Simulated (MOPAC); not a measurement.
# C2H6AlF (SMILES [CH3][Al]([CH3])[F]): PM6

Aim: the adiabatic ionisation energy of C2H6AlF at PM6, from 2 runs. 

The calculation is run with MOPAC 23.2.5.

6 further runs of the same task are left out: 6 set aside as unsound or not needed.

### 1 The molecule

The species is C2H6AlF (10 atoms), meant as a singlet with charge 0. As SMILES, `[CH3][Al]([CH3])[F]`. All atoms were displaced at random from a relaxed shape. The run starts from this shape.

Bond lengths: C1–Al2 1.949 Å, Al2–C3 1.932 Å, Al2–F4 1.665 Å, C1–H5 1.086 Å, C1–H6 1.103 Å, C1–H7 1.105 Å, C3–H8 1.102 Å, C3–H9 1.084 Å, C3–H10 1.100 Å. Some angles: C1–Al2–C3 125.8°, C1–Al2–F4 117.2°, C3–Al2–F4 117.0°, Al2–C1–H5 112.3°, Al2–C1–H6 110.8°, Al2–C1–H7 110.1°, Al2–C3–H8 110.6°, Al2–C3–H9 113.8°, Al2–C3–H10 111.5°, H5–C1–H6 108.2°.

### 2 A geometry optimisation at PM6

c2h6alf.mop

```
pm6 cycles=300 bonds gnorm=0.01 disp mullik aux(precision=6) t=10m threads=1
C2H6AlF

C     -0.571182     1.413580    -0.858389
Al    -0.285994    -0.451132    -0.366847
C      0.800544    -1.080157     1.101600
F     -1.045387    -1.607022    -1.293475
H     -1.189896     1.516116    -1.744819
H     -1.055000     1.965908    -0.035562
H      0.398954     1.911384    -1.039216
H      0.195361    -1.678018     1.802573
H      1.267762    -0.286162     1.672257
H      1.588598    -1.765074     0.755764
```

Command:

```bash
$ mopac c2h6alf.mop
```

c2h6alf.out:

```text
MOPAC v23.2.5
PM6 CALCULATION RESULTS
[...]
 *  GNORM      - EXIT WHEN GRADIENT NORM DROPS BELOW 0.010
[...]
           Empirical Formula: C2 H6 Al F  =    10 atoms
      MOLECULAR POINT GROUP   :   Cs
[...]
 CYCLE:     1 TIME:   0.008 TIME LEFT: 10.00M  GRAD.:    35.280 HEAT: -116.8905
[...]
 CYCLE:    35 TIME:   0.000 TIME LEFT: 10.00M  GRAD.:     0.018 HEAT: -117.9376
[...]
     SCF FIELD WAS ACHIEVED
[...]
                              SUM =       -117.93759 KCAL/MOL = FINAL HEAT OF FORMATION
          TOTAL ENERGY            =       -851.86206 EV
          ELECTRONIC ENERGY       =      -2120.07537 EV
          CORE-CORE REPULSION     =       1268.21331 EV
          COSMO AREA              =        116.61 SQUARE ANGSTROMS
          COSMO VOLUME            =        103.91 CUBIC ANGSTROMS
          GRADIENT NORM           =          0.01820          =       0.00576 PER ATOM
          IONIZATION POTENTIAL    =         10.750052 EV
          HOMO LUMO ENERGIES (EV) =        -10.750  2.042
          NO. OF FILLED LEVELS    =         12
          MOLECULAR WEIGHT        =         76.0493         POINT GROUP:  Cs
[...]
                             CARTESIAN COORDINATES
   1    C       -0.565906568     1.405209944    -0.852526870
   2   Al       -0.283406403    -0.444223104    -0.363078550
   3    C        0.796392265    -1.093170457     1.104237746
   4    F       -1.034015328    -1.581283009    -1.281583531
   5    H       -1.190672031     1.459567809    -1.746840121
   6    H       -1.061805425     1.930214221    -0.034036664
   7    H        0.393925762     1.884962650    -1.051671439
   8    H        0.168739174    -1.671066739     1.786774709
   9    H        1.252424144    -0.261297272     1.640896997
  10    H        1.576528861    -1.751903951     0.715405386
           Empirical Formula: C2 H6 Al F  =    10 atoms
[...]
              NET ATOMIC CHARGES AND DIPOLE CONTRIBUTIONS
  ATOM NO.   TYPE          CHARGE      No. of ELECS.   s-Pop       p-Pop       d-Pop
    1          C          -0.749101        4.7491     1.10848     3.64062
    2         Al           0.921658        2.0783     0.86556     1.14226     0.07052
    3          C          -0.749310        4.7493     1.10838     3.64093
    4          F          -0.446601        7.4466     1.96472     5.48188
    5          H           0.174356        0.8256     0.82564
    6          H           0.168931        0.8311     0.83107
    7          H           0.168633        0.8314     0.83137
    8          H           0.172473        0.8275     0.82753
    9          H           0.166431        0.8336     0.83357
   10          H           0.172530        0.8275     0.82747
 DIPOLE           X         Y         Z       TOTAL
 POINT-CHG.     1.041     1.574     1.277     2.279
 HYBRID        -0.014    -0.038    -0.012     0.042
 SUM            1.027     1.536     1.266     2.240
[...]
 * JOB ENDED NORMALLY *
[...]
```

Run time: 0.18 s. Hardware: 1 thread of Intel Xeon Platinum 8488C (Sapphire Rapids), shared host.

Step by step:

```tsv
step	energy from the first frame kept (eV)	largest force (eV/Å)
0	0.0000	0.8496
2	-0.0314	0.4081
4	-0.0403	0.3609
6	-0.0445	0.1136
8	-0.0450	0.1044
10	-0.0452	0.0276
12	-0.0453	0.0127
14	-0.0454	0.0113
16	-0.0454	0.0056
18	-0.0454	0.0040
20	-0.0454	0.0013
22	-0.0454	0.0014
24	-0.0454	0.0008
26	-0.0454	0.0007
28	-0.0454	0.0007
30	-0.0454	0.0006
32	-0.0454	0.0004
34	-0.0454	0.0004
```

After the run. Bond lengths: C1–Al2 1.934 Å, Al2–C3 1.934 Å, Al2–F4 1.643 Å, C1–H5 1.092 Å, C1–H6 1.092 Å, C1–H7 1.091 Å, C3–H8 1.093 Å, C3–H9 1.090 Å, C3–H10 1.093 Å. Some angles: C1–Al2–C3 126.5°, C1–Al2–F4 117.0°, C3–Al2–F4 116.5°, Al2–C1–H5 109.8°, Al2–C1–H6 109.7°, Al2–C1–H7 109.8°, Al2–C3–H8 109.3°, Al2–C3–H9 110.6°, Al2–C3–H10 109.3°, H5–C1–H6 109.3°.

### 3 The doublet cation: a geometry optimisation at PM6

input.mop

```
PM6 CHARGE=1 UHF DOUBLET CYCLES=300 GNORM=0.05 DISP AUX(PRECISION=6) THREADS=1
PM6 optimise

C -0.565907 1 1.405210 1 -0.852527 1
Al -0.283406 1 -0.444223 1 -0.363079 1
C 0.796392 1 -1.093170 1 1.104238 1
F -1.034015 1 -1.581283 1 -1.281584 1
H -1.190672 1 1.459568 1 -1.746840 1
H -1.061805 1 1.930214 1 -0.034037 1
H 0.393926 1 1.884963 1 -1.051671 1
H 0.168739 1 -1.671067 1 1.786775 1
H 1.252424 1 -0.261297 1 1.640897 1
H 1.576529 1 -1.751904 1 0.715405 1
```

Command:

```bash
$ mopac input.mop
```

input.out (excerpt; [...] marks lines left out):

```text
MOPAC v23.2.5
PM6 CALCULATION RESULTS
[...]
 *  GNORM      - EXIT WHEN GRADIENT NORM DROPS BELOW 0.050
[...]
           Empirical Formula: C2 H6 Al F  =    10 atoms
      MOLECULAR POINT GROUP   :   Cs
[...]
 CYCLE:     1 TIME:   0.008 TIME LEFT:  2.00D  GRAD.:   126.975 HEAT:  124.1065
[...]
 CYCLE:    44 TIME:   0.000 TIME LEFT:  2.00D  GRAD.:     0.044 HEAT:  99.97573
[...]
     SCF FIELD WAS ACHIEVED
[...]
                              SUM =         99.97573 KCAL/MOL = FINAL HEAT OF FORMATION
          TOTAL ENERGY            =       -842.41244 EV
          ELECTRONIC ENERGY       =      -2101.57262 EV
          CORE-CORE REPULSION     =       1259.16018 EV
          COSMO AREA              =        119.53 SQUARE ANGSTROMS
          COSMO VOLUME            =        109.68 CUBIC ANGSTROMS
          GRADIENT NORM           =          0.04434          =       0.01402 PER ATOM
          IONIZATION POTENTIAL    =         16.203332 EV
          ALPHA SOMO LUMO (EV)    =        -16.203 -3.803
          BETA  SOMO LUMO (EV)    =        -17.795 -6.919
          NO. OF ALPHA ELECTRONS  =         12
          NO. OF BETA  ELECTRONS  =         11
          MOLECULAR WEIGHT        =         76.0493         POINT GROUP:  Cs
[...]
                             CARTESIAN COORDINATES
[...]
              NET ATOMIC CHARGES AND DIPOLE CONTRIBUTIONS
  ATOM NO.   TYPE          CHARGE      No. of ELECS.   s-Pop       p-Pop       d-Pop
    1          C          -0.727057        4.7271     1.12349     3.60357
    2         Al           1.232549        1.7675     0.83253     0.85775     0.07718
    3          C          -0.415786        4.4158     1.18199     3.23379
    4          F          -0.314719        7.3147     1.95813     5.35659
    5          H           0.223022        0.7770     0.77698
    6          H           0.217403        0.7826     0.78260
    7          H           0.216923        0.7831     0.78308
    8          H           0.189089        0.8109     0.81091
    9          H           0.188572        0.8114     0.81143
   10          H           0.190003        0.8100     0.81000
 DIPOLE           X         Y         Z       TOTAL
 POINT-CHG.     0.892     2.733     1.028     3.053
 HYBRID         0.142    -0.346     0.217     0.433
 SUM            1.034     2.387     1.246     2.884
[...]
 * JOB ENDED NORMALLY *
[...]
```

It took 0.24 s on 1 thread of Intel Xeon Platinum 8488C (Sapphire Rapids), shared host.

Steps, from the record of the run:

```tsv
step	energy from the first frame kept (eV)	largest force (eV/Å)
0	0.0000	3.7866
2	-0.3897	2.2763
4	-0.6868	1.6218
6	-0.7944	0.9076
8	-0.9046	0.5121
10	-0.9811	0.8735
12	-1.0156	0.3087
14	-1.0229	0.1170
16	-1.0290	0.1391
18	-1.0325	0.0832
20	-1.0361	0.0899
22	-1.0395	0.0813
24	-1.0419	0.0530
26	-1.0432	0.0605
28	-1.0439	0.0334
30	-1.0444	0.0314
32	-1.0452	0.0486
34	-1.0456	0.0262
36	-1.0459	0.0266
38	-1.0463	0.0266
40	-1.0464	0.0055
42	-1.0464	0.0014
43	-1.0464	0.0010
```

After the run. Bond lengths: C1–Al2 1.875 Å, Al2–C3 2.342 Å, Al2–F4 1.579 Å, C1–H5 1.107 Å, C1–H6 1.103 Å, C1–H7 1.103 Å, C3–H8 1.084 Å, C3–H9 1.080 Å, C3–H10 1.085 Å. Some angles: C1–Al2–C3 101.8°, C1–Al2–F4 159.1°, C3–Al2–F4 99.1°, Al2–C1–H5 110.1°, Al2–C1–H6 111.4°, Al2–C1–H7 111.5°, Al2–C3–H8 93.4°, Al2–C3–H9 103.6°, Al2–C3–H10 93.6°, H5–C1–H6 107.8°.

### 4 What came out

At PM6:

| quantity | value |
| --- | --- |
| run 1, PM6: total energy at the end | -31.30535 Eh |
| run 1, PM6: dipole moment | 2.24 D |
| run 1, PM6: HOMO energy | -10.75 eV |
| run 1, PM6: LUMO energy | 2.04 eV |
| run 1, PM6: HOMO–LUMO gap | 12.79 eV |
| run 1, PM6: heat of formation | -117.9 kcal/mol |
| doublet cation: total energy at the end | -30.95809 Eh |
| doublet cation: HOMO energy (over α and β) | -16.20 eV |
| doublet cation: LUMO energy (over α and β) | -6.92 eV |
| doublet cation: heat of formation | 100.0 kcal/mol |
| doublet cation: ⟨S²⟩ | 0.753 |
| adiabatic ionisation energy (to the doublet cation, no zero-point term) | 9.450 eV |

What this shows: The adiabatic ionisation energy (to the doublet cation, no zero-point term) is 9.45 eV (912 kJ/mol). The optimisation (run 1, PM6) took 34 steps and changed the energy by -0.045 eV. Mulliken charges (run 1, PM6) run from -1.08 on C3 to +1.49 on Al2. The optimisation (doublet cation) took 43 steps and changed the energy by -1.046 eV.
